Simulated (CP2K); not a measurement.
**C2H7Ga (SMILES [CH3][GaH][CH3]): BLYP-D3(BJ)/DZVP-MOLOPT-SR-GTH (core potential)**

What is the energy change on altering one bond length of C2H7Ga at BLYP-D3(BJ)/DZVP-MOLOPT-SR-GTH (core potential)? 

Program for the calculation: CP2K 2026.2.

## (1) The structure to begin with

C2H7Ga: 10 atoms, total charge 0, spin state singlet. As SMILES, `[CH3][GaH][CH3]`. The shape is that of a PBE0-D4/def2-TZVP optimisation.

Bond lengths: C1–Ga2 1.971 Å, Ga2–C3 1.971 Å, C1–H4 1.096 Å, C1–H5 1.091 Å, C1–H6 1.092 Å, Ga2–H7 1.579 Å, C3–H8 1.096 Å, C3–H9 1.091 Å, C3–H10 1.092 Å. Some angles: C1–Ga2–C3 120.1°, C1–Ga2–H7 120.0°, C3–Ga2–H7 119.9°, Ga2–C1–H4 109.0°, Ga2–C1–H5 112.5°, Ga2–C1–H6 111.5°, Ga2–C3–H8 109.0°, Ga2–C3–H9 112.5°, Ga2–C3–H10 111.5°, H4–C1–H5 107.5°.

## (2) The energy at BLYP-D3(BJ)/DZVP-MOLOPT-SR-GTH (core potential)

The input, job.inp:

```
&GLOBAL
  PROJECT_NAME job
  RUN_TYPE ENERGY
  PRINT_LEVEL MEDIUM
&END GLOBAL

&FORCE_EVAL
  METHOD Quickstep
  &DFT
    BASIS_SET_FILE_NAME BASIS_MOLOPT
    POTENTIAL_FILE_NAME GTH_POTENTIALS
    # Quickstep
    &QS
      METHOD GPW
      EPS_DEFAULT 1.0E-10
    &END QS
    &MGRID
      CUTOFF 400
      REL_CUTOFF 50
      NGRIDS 4
    &END MGRID
    # cluster boundary conditions
    &POISSON
      PERIODIC NONE
      POISSON_SOLVER MULTIPOLE
    &END POISSON
    # SCF settings
    &SCF
      SCF_GUESS ATOMIC
      EPS_SCF 1.0E-06
      MAX_SCF 50
      &OT
        MINIMIZER DIIS
        PRECONDITIONER FULL_ALL
      &END OT
      &OUTER_SCF
        EPS_SCF 1.0E-06
        MAX_SCF 5
      &END OUTER_SCF
    &END SCF
    # exchange and correlation
    &XC
      &XC_FUNCTIONAL BLYP
      &END XC_FUNCTIONAL
      &VDW_POTENTIAL
        POTENTIAL_TYPE PAIR_POTENTIAL
        &PAIR_POTENTIAL
          TYPE DFTD3(BJ)
          PARAMETER_FILE_NAME dftd3.dat
          REFERENCE_FUNCTIONAL BLYP
          R_CUTOFF 15
        &END PAIR_POTENTIAL
      &END VDW_POTENTIAL
    &END XC
    &PRINT
      &MOMENTS
        PERIODIC F
        REFERENCE COM
        MAX_MOMENT 1
      &END MOMENTS
      &MO_CUBES
        NLUMO 3
        NHOMO -1
        WRITE_CUBE F
      &END MO_CUBES
      &HIRSHFELD OFF
      &END HIRSHFELD
    &END PRINT
  &END DFT
  &SUBSYS
    # vacuum box
    &CELL
      ABC 10.8 11.1 10.5
      PERIODIC NONE
    &END CELL
    &COORD
      UNIT bohr
      C     -2.0095348     2.1595790    -1.3451071
      Ga     1.2264323     0.5028561    -0.5315800
      C      1.2878484    -2.4972731     1.6759981
      H     -2.8982730     1.1606698    -2.9256740
      H     -1.7676498     4.1267839    -1.9114580
      H     -3.3253511     2.0696281     0.2430188
      H      3.7743500     1.5807559    -1.6489750
      H      1.2995647    -1.8783878     3.6515178
      H      2.9655472    -3.6583208     1.3804449
      H     -0.3960866    -3.6628561     1.4174836
    &END COORD
    &TOPOLOGY
      &CENTER_COORDINATES
      &END CENTER_COORDINATES
    &END TOPOLOGY
    &KIND C
      BASIS_SET DZVP-MOLOPT-SR-GTH-q4
      POTENTIAL GTH-BLYP-q4
    &END KIND
    &KIND Ga
      BASIS_SET DZVP-MOLOPT-SR-GTH-q13
      POTENTIAL GTH-BLYP-q13
    &END KIND
    &KIND H
      BASIS_SET DZVP-MOLOPT-SR-GTH-q1
      POTENTIAL GTH-BLYP-q1
    &END KIND
  &END SUBSYS
&END FORCE_EVAL
```

Command:

```console
OMP_NUM_THREADS=1 cp2k.psmp job.inp > job.out
```

Output:

```text
CP2K| version string:                                       CP2K version 2026.2
 CP2K| Input file name                                                   job.inp

 GLOBAL| Basis set file name                                        BASIS_MOLOPT
 GLOBAL| Potential file name                                      GTH_POTENTIALS
 GLOBAL| Coordinate file name                                      __STD_INPUT__
 GLOBAL| Method name                                                        CP2K
 GLOBAL| Project name                                                        job
 GLOBAL| Run type                                                         ENERGY
 GLOBAL| FFT library                                                       FFTW3
 GLOBAL| Diagonalization library                                       ScaLAPACK
 GLOBAL| Global print level                                               MEDIUM
 GLOBAL| Total number of message passing processes                             1
 GLOBAL| Number of threads for this process                                    1
 GLOBAL| CPU model name                                                  UNKNOWN

 CELL| Volume [angstrom^3]:                                          1258.740000
 CELL| Vector a [angstrom]:      10.800     0.000     0.000   |a| =    10.800000
 CELL| Vector b [angstrom]:       0.000    11.100     0.000   |b| =    11.100000
 CELL| Vector c [angstrom]:       0.000     0.000    10.500   |c| =    10.500000
 CELL| Angle (b,c), alpha [degree]:                                    90.000000
 CELL| Angle (a,c), beta  [degree]:                                    90.000000
 CELL| Angle (a,b), gamma [degree]:                                    90.000000
 CELL| Numerically orthorhombic:                                             YES
 CELL| Periodicity                                                          NONE

 GENERATE|  Preliminary Number of Bonds generated:                             0
 GENERATE|  Achieved consistency in connectivity generation.

 PW_GRID| Information for grid number                                          1
 PW_GRID| Cutoff [a.u.]                                                     25.8
 PW_GRID| spherical cutoff:                                                   NO
 PW_GRID|   Bounds   1              0      49                Points:          50
 PW_GRID|   Bounds   2              0      49                Points:          50
 PW_GRID|   Bounds   3              0      49                Points:          50
 PW_GRID| Volume element (a.u.^3)  0.6796E-01     Volume (a.u.^3)      8494.3987
 PW_GRID| Grid span                                                    HALFSPACE

 DFT| Spin restricted Kohn-Sham (RKS) calculation                            RKS
 DFT| Multiplicity                                                             1
 DFT| Number of spin states                                                    1
 DFT| Charge                                                                   0
 DFT| Self-interaction correction (SIC)                                       NO
 DFT| Cutoffs: density                                              1.000000E-10
 DFT|          gradient                                             1.000000E-10
 DFT|          tau                                                  1.000000E-10
 DFT|          cutoff_smoothing_range                               0.000000E+00
 DFT| XC density smoothing                                                  NONE
 DFT| XC derivatives                                                          PW

 FUNCTIONAL| BECKE88:
 FUNCTIONAL| LYP:

 vdW POTENTIAL|                                                   Pair Potential
 vdW POTENTIAL|          DFT-D3 (Version 3.1)
 vdW POTENTIAL|          Potential Form: S. Grimme et al, JCP 132: 154104 (2010)
 vdW POTENTIAL|          BJ Damping: S. Grimme et al, JCC 32: 1456 (2011)
 vdW POTENTIAL|          Cutoff Radius [Bohr]:                             28.35
 vdW POTENTIAL|          s6 Scaling Factor:                               1.0000
 vdW POTENTIAL|          a1 Damping Factor:                               0.4298
 vdW POTENTIAL|          s8 Scaling Factor:                               2.6996
 vdW POTENTIAL|          a2 Damping Factor:                               4.2359
 vdW POTENTIAL|          Cutoff for CN calculation:                   0.1000E-05

 QS| Method:                                                                 GPW
 QS| Density plane wave grid type                        NON-SPHERICAL FULLSPACE
 QS| Number of grid levels:                                                    4
 QS| Density cutoff [a.u.]:                                                200.0
 QS| Multi grid cutoff [a.u.]: 1) grid level                               200.0
 QS|                           2) grid level                                66.7
 QS|                           3) grid level                                22.2
 QS|                           4) grid level                                 7.4
 QS| Grid level progression factor:                                          3.0
 QS| Relative density cutoff [a.u.]:                                        25.0
 QS| Interaction thresholds: eps_pgf_orb:                                1.0E-05
 QS|                         eps_filter_matrix:                          0.0E+00
 QS|                         eps_core_charge:                            1.0E-12
 QS|                         eps_rho_gspace:                             1.0E-10
 QS|                         eps_rho_rspace:                             1.0E-10
 QS|                         eps_gvg_rspace:                             1.0E-05
[... 153 lines left out ...]
  Step     Update method      Time    Convergence         Total energy    Change
[... 1 line left out ...]
  Decoupling Energy:                                               0.0025876694
[... 1 line left out ...]
  Decoupling Energy:                                               0.0014499824
[... 1 line left out ...]
  Decoupling Energy:                                               0.0001475955
[... 1 line left out ...]
  Decoupling Energy:                                               0.0008324729
[... 1 line left out ...]
  Decoupling Energy:                                               0.0007383510
[... 1 line left out ...]
  Decoupling Energy:                                               0.0007405261
[... 1 line left out ...]
  Decoupling Energy:                                               0.0007748374
[... 1 line left out ...]
  Decoupling Energy:                                               0.0006300519
[... 1 line left out ...]
  Decoupling Energy:                                               0.0000334750
[... 1 line left out ...]
  Decoupling Energy:                                               0.0009390201
[... 1 line left out ...]
  Decoupling Energy:                                               0.0006326117
[... 1 line left out ...]
  Decoupling Energy:                                               0.0002266802
[... 1 line left out ...]
  Decoupling Energy:                                               0.0000085424
[... 1 line left out ...]
  Decoupling Energy:                                               0.0000418431
[... 1 line left out ...]
  Decoupling Energy:                                               0.0000271828
[... 1 line left out ...]
  Decoupling Energy:                                               0.0000032296
[... 1 line left out ...]
  Decoupling Energy:                                               0.0000063312
[... 1 line left out ...]
  Decoupling Energy:                                               0.0000031264
[... 1 line left out ...]
  Decoupling Energy:                                               0.0000027578
[... 1 line left out ...]
  Decoupling Energy:                                               0.0000030661
[... 1 line left out ...]
  Decoupling Energy:                                               0.0000031515
    21 OT DIIS     0.15E+00    1.2     0.00012837       -89.8606148832 -1.37E-05
  Decoupling Energy:                                               0.0000033452
    22 OT DIIS     0.15E+00    1.1     0.00007825       -89.8606191045 -4.22E-06
  Decoupling Energy:                                               0.0000033833
    23 OT DIIS     0.15E+00    1.2     0.00004425       -89.8606200094 -9.05E-07
  Decoupling Energy:                                               0.0000034029
    24 OT DIIS     0.15E+00    1.2     0.00002616       -89.8606203860 -3.77E-07
  Decoupling Energy:                                               0.0000033968
    25 OT DIIS     0.15E+00    1.2     0.00002103       -89.8606205052 -1.19E-07
  Decoupling Energy:                                               0.0000034035
    26 OT DIIS     0.15E+00    1.2     0.00001354       -89.8606205456 -4.04E-08
  Decoupling Energy:                                               0.0000033916
    27 OT DIIS     0.15E+00    1.2     0.00000903       -89.8606205728 -2.72E-08
  Decoupling Energy:                                               0.0000033840
    28 OT DIIS     0.15E+00    1.2     0.00000630       -89.8606205836 -1.08E-08
  Decoupling Energy:                                               0.0000033824
    29 OT DIIS     0.15E+00    1.1     0.00000406       -89.8606205897 -6.13E-09
  Decoupling Energy:                                               0.0000033762
    30 OT DIIS     0.15E+00    1.2     0.00000296       -89.8606205931 -3.36E-09
  Decoupling Energy:                                               0.0000033752
    31 OT DIIS     0.15E+00    1.2     0.00000220       -89.8606205948 -1.76E-09
  Decoupling Energy:                                               0.0000033748
    32 OT DIIS     0.15E+00    1.2     0.00000139       -89.8606205959 -1.10E-09
  Decoupling Energy:                                               0.0000033742
    33 OT DIIS     0.15E+00    1.2     0.00000100       -89.8606205963 -4.25E-10

  *** SCF run converged in    33 steps ***

  Electronic density on regular grids:        -27.9999999994        0.0000000006
  Core density on regular grids:               27.9999999978       -0.0000000022
  Total charge density on r-space grids:       -0.0000000017
  Total charge density g-space grids:          -0.0000000017

  Overlap energy of the core charge distribution:               0.00000178037907
  Self energy of the core charge distribution:               -133.86921380671433
  Core Hamiltonian energy:                                     41.25548124321967
  Hartree energy:                                              18.85500887364485
  Exchange-correlation energy:                                -16.09031489147284
  Dispersion energy:                                           -0.01158379540132

  Total energy:                                               -89.86062059634493

  outer SCF iter =    1 RMS gradient =   0.10E-05 energy =        -89.8606205963
  outer SCF loop converged in   1 iterations or   33 steps

 !-----------------------------------------------------------------------------!
                     Mulliken Population Analysis

 #  Atom  Element  Kind  Atomic population                           Net charge
       1     C        1          4.326931                             -0.326931
       2     Ga       2         12.754460                              0.245540
       3     C        1          4.329535                             -0.329535
[... 6 lines of this table left out ...]
      10     H        3          0.942676                              0.057324
 # Total charge                             28.000000                 -0.000000

 !-----------------------------------------------------------------------------!

 ELECTRIC/MAGNETIC MOMENTS
  Reference Point [Bohr]             10.73887023     10.56098533      9.23193861
  Charges
    Electronic=    -28.00000000    Core=    28.00000000    Total=    -0.00000000
  Dipoles are based on the traditional operator.
  Dipole moment [Debye]
    X= -0.4900021E+00 Y= -0.2066090E+00 Z=  0.2370899E+00  Total=      0.5822379

  Eigenvalues of the occupied subspace spin            1
 ---------------------------------------------
      -0.68255709     -0.67705919     -0.67637064     -0.66457627
      -0.65860380     -0.60311322     -0.58904467     -0.37324839
      -0.34639337     -0.34466216     -0.33731823     -0.33633675
      -0.23484334     -0.22707306
 Fermi Energy [eV] :   -6.178972

  Using OT eigensolver for additional unoccupied orbitals spin            1
  Lowest Eigenvalues of the unoccupied subspace spin            1
 -----------------------------------------------------
 OT| Eigensolver reached convergence in 117 iterations
      -0.06051580      0.03387292      0.07558433

 HOMO - LUMO gap [eV] :    4.532254

 ENERGY| Total FORCE_EVAL ( QS ) energy [hartree]            -89.860620596344930

 MEMORY| Estimated peak process memory [MiB]                                 949

 -------------------------------------------------------------------------------
 ----                             MULTIGRID INFO                            ----
 -------------------------------------------------------------------------------
 count for grid        1:          15776          cutoff [a.u.]          200.00
 count for grid        2:           6475          cutoff [a.u.]           66.67
 count for grid        3:           5084          cutoff [a.u.]           22.22
 count for grid        4:           1055          cutoff [a.u.]            7.41
 total gridlevel count  :          28390

 -------------------------------------------------------------------------------
 -                                                                             -
 -                                T I M I N G                                  -
 -                                                                             -
 -------------------------------------------------------------------------------
 SUBROUTINE                       CALLS  ASD         SELF TIME        TOTAL TIME
                                MAXIMUM       AVERAGE  MAXIMUM  AVERAGE  MAXIMUM
 CP2K                                 1  1.0    0.143    0.143   40.968   40.968
 qs_energies                          1  2.0    0.000    0.000   40.364   40.364
 scf_env_do_scf                       1  3.0    0.000    0.000   39.589   39.589
 scf_env_do_scf_inner_loop           33  4.0    0.002    0.002   38.506   38.506
 qs_ks_update_qs_env                 34  5.0    0.000    0.000   32.508   32.508
 rebuild_ks_matrix                   33  6.0    0.000    0.000   32.506   32.506
 qs_ks_build_kohn_sham_matrix        33  7.0    0.004    0.004   32.506   32.506
 fft_wrap_pw1pw2                    567 10.3    0.010    0.010   27.316   27.316
 fft_wrap_pw1pw2_200                366 11.8    3.221    3.221   26.475   26.475
 qs_vxc_create                       33  8.0    0.001    0.001   23.109   23.109
 xc_vxc_pw_create                    33  9.0    0.373    0.373   23.108   23.108
 xc_pw_derive                       198 11.0    0.002    0.002   16.099   16.099
 fft3d_s                            568 12.3   12.244   12.244   12.249   12.249
 xc_pw_divergence                    33 10.0    0.001    0.001   12.106   12.106
 xc_rho_set_and_dset_create          33 10.0    1.121    1.121   10.471   10.471
 -------------------------------------------------------------------------------

 -------------------------------------------------------------------------------
```

Wall time 41 s (1 thread of Arm Neoverse V2, shared host); peak memory 0.96 GiB.

(Continued in part 2 of 2.)
